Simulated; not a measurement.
# CH₅FNSi radical: an energy map over bond length Si2–N3 and dihedral C1–Si2–N3–H8

A grid of calculations on CH₅FNSi, SMILES [CH2][SiH](N)F, spin multiplicity 2, to see where the energy is lowest and how it rises around there.

Method: UKS PBE0-D4/def2-SVP; program: unnamed code.

**1. The starting structure**

SMILES `[CH2][SiH](N)F`, 9 atoms, charge 0, spin multiplicity 2.

Atoms are counted from 1 here; the program's logs count them from 0.

Bond lengths: C1–Si2 1.849 Å, C1–H5 1.104 Å, C1–H6 1.104 Å, Si2–N3 1.726 Å, Si2–F4 1.652 Å, Si2–H7 1.503 Å, N3–H8 1.023 Å, N3–H9 1.023 Å. Angles: Si2–C1–H5 122.3°, Si2–C1–H6 122.5°, H5–C1–H6 115.0°, C1–Si2–N3 109.0°, C1–Si2–F4 106.5°, C1–Si2–H7 115.0°, N3–Si2–F4 114.7°, N3–Si2–H7 106.9°, F4–Si2–H7 105.0°, Si2–N3–H8 119.5°, Si2–N3–H9 119.7°, H8–N3–H9 110.8°.

Coordinates:

```xyz
9

C    -0.64613    1.28722   -0.54994
Si    0.44945   -0.18991   -0.35798
N     0.16040   -0.90556    1.18623
F     0.13696   -1.17638   -1.64523
H    -1.00499    1.63190   -1.53500
H    -0.93097    1.92939    0.30128
H     1.92208    0.09842   -0.43720
H     0.80048   -1.62267    1.53629
H    -0.79889   -1.09871    1.48446
```

This geometry comes from a loose relaxation at PBE in a small basis, which is not shown.

**2. The minimum at this level**

Contents of input.yaml:

```yaml
crystal:
  periodic: [false, false, false]
  atoms:
    - { symbol: C, position_ang: [-0.646129, 1.287223, -0.54994] }
    - { symbol: Si, position_ang: [0.449451, -0.189909, -0.357985] }
    - { symbol: "N", position_ang: [0.160405, -0.905561, 1.186232] }
    - { symbol: F, position_ang: [0.136957, -1.176378, -1.645234] }
    - { symbol: H, position_ang: [-1.004989, 1.631898, -1.535001] }
    - { symbol: H, position_ang: [-0.930968, 1.929389, 0.301276] }
    - { symbol: H, position_ang: [1.922084, 0.098419, -0.437199] }
    - { symbol: H, position_ang: [0.800477, -1.622668, 1.536289] }
    - { symbol: H, position_ang: [-0.798888, -1.098714, 1.484462] }
magnetization:
  spin_polarized: true
  initial_magnetization: 1
basis:
  gaussian: { orbitals: def2-SVP }
hamiltonian:
  xc: pbe0
  dispersion: d4
output:
  forces: true
relax:
  f_tol: 0.003
  max_steps: 120
```

Launch:

```bash
$ dft run input.yaml --threads 1 --pin off --max-ram 2560MiB --backend cpu --events-out ev --progress --plain --runs-dir out
```

The program printed, cut to the lines that bear on the results:

```text
Warning: RAYON_NUM_THREADS=1 ignored (pool sized by the plan → 1); use --threads N
[...]
Functional definition: PBE0
[...]
905 factors; integrals over basis functions are off by at most 3.6e-4 eV
[...]
mean field -13188.36589175 eV, -484.6635071264 hartree, gradient 5.8e-5 eV, S^2 0.753929; 0 other end points of the search recorded, 0 dependent functions left out
[...]
reference -13188.36591704 eV, -484.6635080559 hartree; 21, 20 occupied and 64, 65 virtual orbitals, 905 factors
relax step   1: F+E_penalty+E_count = -13188.49511413 eV  Δ(F+E_penalty+E_count) = +0.000e0 eV  max|allowed force component| = 4.192e-1 eV/Å  Δτ_max = 0.0000 Å  (28 SCF iters, accepted)
[...]
relax step   7: F+E_penalty+E_count = -13188.51238935 eV  Δ(F+E_penalty+E_count) = -4.112e-5 eV  max|allowed force component| = 5.344e-3 eV/Å  Δτ_max = 0.0129 Å  (26 SCF iters, accepted)
[...]
relax step   8: F+E_penalty+E_count = -13188.51239617 eV  Δ(F+E_penalty+E_count) = -6.814e-6 eV  max|allowed force component| = 2.720e-3 eV/Å  Δτ_max = 0.0043 Å  (25 SCF iters, accepted)
905 factors; integrals over basis functions are off by at most 3.5e-4 eV
[...]
mean field -13188.38280018 eV, -484.6641284998 hartree, gradient 1.0e-5 eV, S^2 0.753836; 1 other end points of the search recorded, 0 dependent functions left out
[...]
reference -13188.38282525 eV, -484.6641294211 hartree; 21, 20 occupied and 64, 65 virtual orbitals, 905 factors
Total energy: -13188.51242124 eV, -484.6688919856 hartree
Atom 0 at    -0.640691     1.282322    -0.546668 Å, force     0.002713     0.002720    -0.000146 eV/Å
Atom 1 at     0.451278    -0.187176    -0.353472 Å, force    -0.000719     0.000176    -0.001061 eV/Å
Atom 2 at     0.148872    -0.928112     1.158295 Å, force     0.000077     0.002200    -0.001919 eV/Å
Atom 3 at     0.150815    -1.148143    -1.642327 Å, force    -0.000096     0.000275     0.002047 eV/Å
Atom 4 at    -1.046797     1.586369    -1.517668 Å, force     0.000241    -0.001836     0.002674 eV/Å
Atom 5 at    -0.880118     1.950752     0.287535 Å, force    -0.000832    -0.001450    -0.002009 eV/Å
Atom 6 at     1.911095     0.101997    -0.420687 Å, force    -0.000469     0.000261    -0.000162 eV/Å
Atom 7 at     0.792863    -1.610789     1.540749 Å, force    -0.000889    -0.000284    -0.000399 eV/Å
Atom 8 at    -0.798917    -1.093521     1.477144 Å, force    -0.000025    -0.002062     0.000975 eV/Å
Dipole moment:    -0.119376     0.048536     0.384699 e Å
```

Run time: 40 s. Hardware: 1 thread of Arm Neoverse V2, shared host; peak memory 0.21 GiB.

Step by step:

| step | energy from step 1 (eV) | largest force component (eV/Å) |
| --- | --- | --- |
| 1 | 0.0000 | 0.4192 |
| 2 | -0.0135 | 0.2270 |
| 3 | -0.0164 | 0.0466 |
| 4 | -0.0168 | 0.0475 |
| 5 | -0.0172 | 0.0125 |
| 6 | -0.0172 | 0.0071 |
| 7 | -0.0173 | 0.0053 |
| 8 | -0.0173 | 0.0027 |

Bond lengths before and after, largest changes first:

| bond | before (Å) | after (Å) | change (Å) |
| --- | --- | --- | --- |
| Si2–F4 | 1.652 | 1.636 | -0.016 |
| Si2–N3 | 1.726 | 1.711 | -0.016 |
| Si2–H7 | 1.503 | 1.490 | -0.013 |
| N3–H8 | 1.023 | 1.013 | -0.010 |
| N3–H9 | 1.023 | 1.014 | -0.009 |
| C1–H6 | 1.104 | 1.095 | -0.008 |
| C1–Si2 | 1.849 | 1.841 | -0.008 |
| C1–H5 | 1.104 | 1.096 | -0.008 |

**3. Plan of the scan**

First coordinate, bond length Si2–N3: 11 values from 1.471 to 2.395 Å. Second coordinate, dihedral C1–Si2–N3–H8: 10 values from −180 to 144 °, periodic.

Nothing else is relaxed (all other coordinates rigid). Energies count from the relaxed molecule at the same level. Points are written as (first, second).

Below, 3 of the grid's runs; all are launched alike.

**4. Point (1.748 Å, −180°)**

Contents of input.yaml:

```yaml
crystal:
  periodic: [false, false, false]
  atoms:
    - { symbol: C, position_ang: [-0.640691, 1.282322, -0.546668] }
    - { symbol: Si, position_ang: [0.451278, -0.187176, -0.353472] }
    - { symbol: "N", position_ang: [0.142246, -0.944347, 1.191421] }
    - { symbol: F, position_ang: [0.150815, -1.148143, -1.642327] }
    - { symbol: H, position_ang: [-1.046797, 1.586369, -1.517668] }
    - { symbol: H, position_ang: [-0.880118, 1.950752, 0.287535] }
    - { symbol: H, position_ang: [1.911095, 0.101997, -0.420687] }
    - { symbol: H, position_ang: [0.652132, -1.772776, 1.475615] }
    - { symbol: H, position_ang: [-0.779944, -0.914746, 1.610968] }
magnetization:
  spin_polarized: true
  initial_magnetization: 1
basis:
  gaussian: { orbitals: def2-SVP }
hamiltonian:
  xc: pbe0
  dispersion: d4
output:
  forces: true
```

Launch:

```bash
$ dft run input.yaml --threads 1 --pin off --max-ram 2560MiB --backend cpu --events-out ev --progress --plain --runs-dir out
```

The program printed, cut to the lines that bear on the results:

```text
Warning: RAYON_NUM_THREADS=1 ignored (pool sized by the plan → 1); use --threads N
[...]
[... 1 set-up line as earlier in the session ...]
[...]
843 factors; integrals over basis functions are off by at most 1.1e-3 eV
[...]
mean field -13188.34597479 eV, -484.6627751915 hartree, gradient 7.2e-5 eV, S^2 0.753869; 0 other end points of the search recorded, 0 dependent functions left out
[...]
reference -13188.34600011 eV, -484.6627761220 hartree; 21, 20 occupied and 64, 65 virtual orbitals, 843 factors
Total energy: -13188.47513188 eV, -484.6675216272 hartree
Atom 0 at    -0.640691     1.282322    -0.546668 Å, force     0.036815     0.010669     0.119038 eV/Å
Atom 1 at     0.451278    -0.187176    -0.353472 Å, force    -0.168218    -0.417788     0.787451 eV/Å
Atom 2 at     0.142246    -0.944347     1.191421 Å, force     0.105368     0.480719    -0.828263 eV/Å
Atom 3 at     0.150815    -1.148143    -1.642327 Å, force     0.022388    -0.014153     0.065649 eV/Å
Atom 4 at    -1.046797     1.586369    -1.517668 Å, force     0.012807    -0.024653     0.004764 eV/Å
Atom 5 at    -0.880118     1.950752     0.287535 Å, force    -0.013235     0.016311    -0.009022 eV/Å
Atom 6 at     1.911095     0.101997    -0.420687 Å, force    -0.015275    -0.027213    -0.064125 eV/Å
Atom 7 at     0.652132    -1.772776     1.475615 Å, force     0.047123     0.027465     0.017892 eV/Å
Atom 8 at    -0.779944    -0.914746     1.610968 Å, force    -0.027772    -0.051357    -0.093385 eV/Å
Dipole moment:    -0.148759     0.077793     0.358918 e Å
```

Run time: 4.2 s. Hardware: 1 thread of Arm Neoverse V2, shared host; peak memory 0.2 GiB.

Energy on the map's scale: 3.6 kJ/mol.

**5. Grid point (2.118 Å, −108°)**

Contents of input.yaml:

```yaml
crystal:
  periodic: [false, false, false]
  atoms:
    - { symbol: C, position_ang: [-0.640691, 1.282322, -0.546668] }
    - { symbol: Si, position_ang: [0.451278, -0.187176, -0.353472] }
    - { symbol: "N", position_ang: [0.076833, -1.104618, 1.518429] }
    - { symbol: F, position_ang: [0.150815, -1.148143, -1.642327] }
    - { symbol: H, position_ang: [-1.046797, 1.586369, -1.517668] }
    - { symbol: H, position_ang: [-0.880118, 1.950752, 0.287535] }
    - { symbol: H, position_ang: [1.911095, 0.101997, -0.420687] }
    - { symbol: H, position_ang: [0.750145, -1.039851, 2.273081] }
    - { symbol: H, position_ang: [-0.469506, -1.956019, 1.58137] }
magnetization:
  spin_polarized: true
  initial_magnetization: 1
basis:
  gaussian: { orbitals: def2-SVP }
hamiltonian:
  xc: pbe0
  dispersion: d4
output:
  forces: true
```

Launch:

```bash
$ dft run input.yaml --threads 1 --pin off --max-ram 2560MiB --backend cpu --events-out ev --progress --plain --runs-dir out
```

The program printed, cut to the lines that bear on the results:

```text
Warning: RAYON_NUM_THREADS=1 ignored (pool sized by the plan → 1); use --threads N
[...]
[... 1 set-up line as earlier in the session ...]
[...]
846 factors; integrals over basis functions are off by at most 1.0e-3 eV
[...]
mean field -13186.88979117 eV, -484.6092614304 hartree, gradient 3.3e-5 eV, S^2 0.753910; 0 other end points of the search recorded, 0 dependent functions left out
[...]
reference -13186.88981717 eV, -484.6092623861 hartree; 21, 20 occupied and 64, 65 virtual orbitals, 846 factors
Total energy: -13187.01660592 eV, -484.6139217867 hartree
Atom 0 at    -0.640691     1.282322    -0.546668 Å, force     0.109125    -0.092806     0.181997 eV/Å
Atom 1 at     0.451278    -0.187176    -0.353472 Å, force    -0.660060    -1.894272     3.365013 eV/Å
Atom 2 at     0.076833    -1.104618     1.518429 Å, force     0.271016     2.082508    -3.650749 eV/Å
Atom 3 at     0.150815    -1.148143    -1.642327 Å, force    -0.041375    -0.000712     0.552355 eV/Å
Atom 4 at    -1.046797     1.586369    -1.517668 Å, force     0.006439    -0.069469    -0.030331 eV/Å
Atom 5 at    -0.880118     1.950752     0.287535 Å, force     0.002417    -0.061512     0.016019 eV/Å
Atom 6 at     1.911095     0.101997    -0.420687 Å, force    -0.052375     0.056287     0.179786 eV/Å
Atom 7 at     0.750145    -1.039851     2.273081 Å, force     0.327029    -0.000913    -0.315759 eV/Å
Atom 8 at    -0.469506    -1.956019     1.581370 Å, force     0.037785    -0.019111    -0.298331 eV/Å
Dipole moment:     0.040911     0.232991     0.135983 e Å
```

Run time: 4.5 s. Hardware: 1 thread of Arm Neoverse V2, shared host; peak memory 0.2 GiB.

Energy on the map's scale: 144 kJ/mol.

**6. Point (1.841 Å, −72°)**

Contents of input.yaml:

```yaml
crystal:
  periodic: [false, false, false]
  atoms:
    - { symbol: C, position_ang: [-0.640691, 1.282322, -0.546668] }
    - { symbol: Si, position_ang: [0.451278, -0.187176, -0.353472] }
    - { symbol: "N", position_ang: [0.125804, -0.984632, 1.273615] }
    - { symbol: F, position_ang: [0.150815, -1.148143, -1.642327] }
    - { symbol: H, position_ang: [-1.046797, 1.586369, -1.517668] }
    - { symbol: H, position_ang: [-0.880118, 1.950752, 0.287535] }
    - { symbol: H, position_ang: [1.911095, 0.101997, -0.420687] }
    - { symbol: H, position_ang: [0.427187, -0.547043, 2.136592] }
    - { symbol: H, position_ang: [0.092483, -1.993807, 1.36185] }
magnetization:
  spin_polarized: true
  initial_magnetization: 1
basis:
  gaussian: { orbitals: def2-SVP }
hamiltonian:
  xc: pbe0
  dispersion: d4
output:
  forces: true
```

Launch:

```bash
$ dft run input.yaml --threads 1 --pin off --max-ram 2560MiB --backend cpu --events-out ev --progress --plain --runs-dir out
```

The program printed, cut to the lines that bear on the results:

```text
Warning: RAYON_NUM_THREADS=1 ignored (pool sized by the plan → 1); use --threads N
[...]
[... 1 set-up line as earlier in the session ...]
[...]
843 factors; integrals over basis functions are off by at most 1.2e-3 eV
[...]
mean field -13187.92752431 eV, -484.6473974199 hartree, gradient 6.8e-5 eV, S^2 0.753877; 0 other end points of the search recorded, 0 dependent functions left out
[...]
reference -13187.92754964 eV, -484.6473983510 hartree; 21, 20 occupied and 64, 65 virtual orbitals, 843 factors
Total energy: -13188.05521491 eV, -484.6520899629 hartree
Atom 0 at    -0.640691     1.282322    -0.546668 Å, force     0.160095     0.004235     0.055089 eV/Å
Atom 1 at     0.451278    -0.187176    -0.353472 Å, force    -0.207462    -0.858239     2.063303 eV/Å
Atom 2 at     0.125804    -0.984632     1.273615 Å, force    -0.049274     0.690872    -2.332050 eV/Å
Atom 3 at     0.150815    -1.148143    -1.642327 Å, force    -0.044085    -0.094875     0.607721 eV/Å
Atom 4 at    -1.046797     1.586369    -1.517668 Å, force    -0.002960    -0.010490    -0.003589 eV/Å
Atom 5 at    -0.880118     1.950752     0.287535 Å, force    -0.039470    -0.014755     0.003158 eV/Å
Atom 6 at     1.911095     0.101997    -0.420687 Å, force     0.030512     0.182532    -0.199878 eV/Å
Atom 7 at     0.427187    -0.547043     2.136592 Å, force     0.090977     0.081400    -0.122622 eV/Å
Atom 8 at     0.092483    -1.993807     1.361850 Å, force     0.061667     0.019320    -0.071133 eV/Å
Dipole moment:     0.047144     0.167255     0.351985 e Å
```

Run time: 4.5 s. Hardware: 1 thread of Arm Neoverse V2, shared host; peak memory 0.2 GiB.

Energy on the map's scale: 44 kJ/mol.

**7. All points together**

110 points were computed. Energies in kJ/mol, from the relaxed molecule at the same level:

| dihedral C1–Si2–N3–H8 (°) ↓, bond length Si2–N3 (Å) → | 1.471 | 1.563 | 1.656 | 1.748 | 1.841 | 1.933 | 2.025 | 2.118 | 2.210 | 2.302 | 2.395 |
| --- | --- | --- | --- | --- | --- | --- | --- | --- | --- | --- | --- |
| 144 | 152 | 62 | 23 | 17 | 34 | 63 | 100 | 142 | 185 | 227 | 269 |
| 108 | 166 | 75 | 35 | 28 | 43 | 71 | 108 | 148 | 190 | 232 | 274 |
| 72 | 155 | 66 | 27 | 22 | 38 | 68 | 105 | 146 | 189 | 232 | 274 |
| 36 | 139 | 51 | 14 | 10 | 28 | 59 | 98 | 141 | 185 | 229 | 272 |
| 0 | 138 | 50 | 13 | 10 | 28 | 59 | 98 | 141 | 185 | 230 | 273 |
| −36 | 153 | 64 | 25 | 21 | 38 | 67 | 105 | 147 | 190 | 234 | 277 |
| −72 | 165 | 75 | 35 | 29 | 44 | 73 | 109 | 150 | 193 | 235 | 277 |
| −108 | 156 | 65 | 26 | 20 | 36 | 66 | 103 | 144 | 187 | 230 | 273 |
| −144 | 134 | 46 | 9 | 5 | 23 | 54 | 93 | 136 | 180 | 224 | 267 |
| −180 | 131 | 43 | 7 | 4 | 22 | 53 | 92 | 135 | 179 | 222 | 265 |

On the same grid, largest force on an atom (eV/Å):

```
dihedral C1–Si2–N3–H8 (°) ↓, bond length Si2–N3 (Å) →  1.471  1.563  1.656  1.748  1.841  1.933  2.025  2.118  2.210  2.302  2.395
                                                  144   13.4    6.6    2.1    0.8    2.5    3.5    4.0    4.2    4.2    4.1    3.9
                                                  108   13.6    6.8    2.3    0.8    2.4    3.4    3.9    4.1    4.2    4.0    3.8
                                                   72   13.4    6.6    2.2    0.9    2.5    3.5    4.0    4.2    4.2    4.1    3.9
                                                   36   13.3    6.4    1.9    0.9    2.6    3.6    4.2    4.3    4.3    4.2    4.0
                                                    0   13.3    6.4    1.9    0.9    2.7    3.7    4.2    4.4    4.4    4.2    4.0
                                                  −36   13.4    6.5    2.1    0.9    2.5    3.5    4.1    4.3    4.3    4.1    3.9
                                                  −72   13.6    6.7    2.3    0.9    2.4    3.4    4.0    4.2    4.2    4.1    3.9
                                                 −108   13.5    6.6    2.2    0.8    2.5    3.5    4.0    4.2    4.2    4.1    3.9
                                                 −144   13.2    6.4    1.9    0.9    2.7    3.7    4.2    4.4    4.4    4.2    4.0
                                                 −180   13.1    6.3    1.8    1.0    2.7    3.7    4.2    4.4    4.4    4.3    4.0
```

Energy (kJ/mol) at eleven even steps along the easiest path on the interpolated surface, from its minimum near (1.748 Å, −180°): 0, 2, 9, 16, 24, 27, 26, 20, 15, 8, 6.

**8. Outcome**

```
                       quantity                                                                        value
                   lowest point                                                 (1.748 Å, −180°), 3.6 kJ/mol
         highest computed point                                 (2.395 Å, −72°), 274 kJ/mol above the lowest
largest force on an atom (eV/Å)  0.8 at (1.748 Å, −108°) to 13.6 at (1.471 Å, 108°); 1.0 at the lowest point
        time for the whole task                                             9.6 min on 1 thread, shared host
```

**Reading.** The lowest computed point is at (1.748 Å, −180°), 3.6 kJ/mol from the relaxed molecule at the same level. The grid is coarse, so the true minimum lies between grid points and may sit elsewhere than the lowest one. There is a further well near (1.748 Å, 0°) (6 kJ/mol above the lowest at that grid point). The highest computed point, (2.395 Å, −72°), lies 274 kJ/mol above the lowest. On the interpolated surface the easiest way out of the lowest well to the well at (1.748 Å, 0°) passes a barrier of about 27 kJ/mol. Round the minimum the two coordinates are nearly uncoupled.
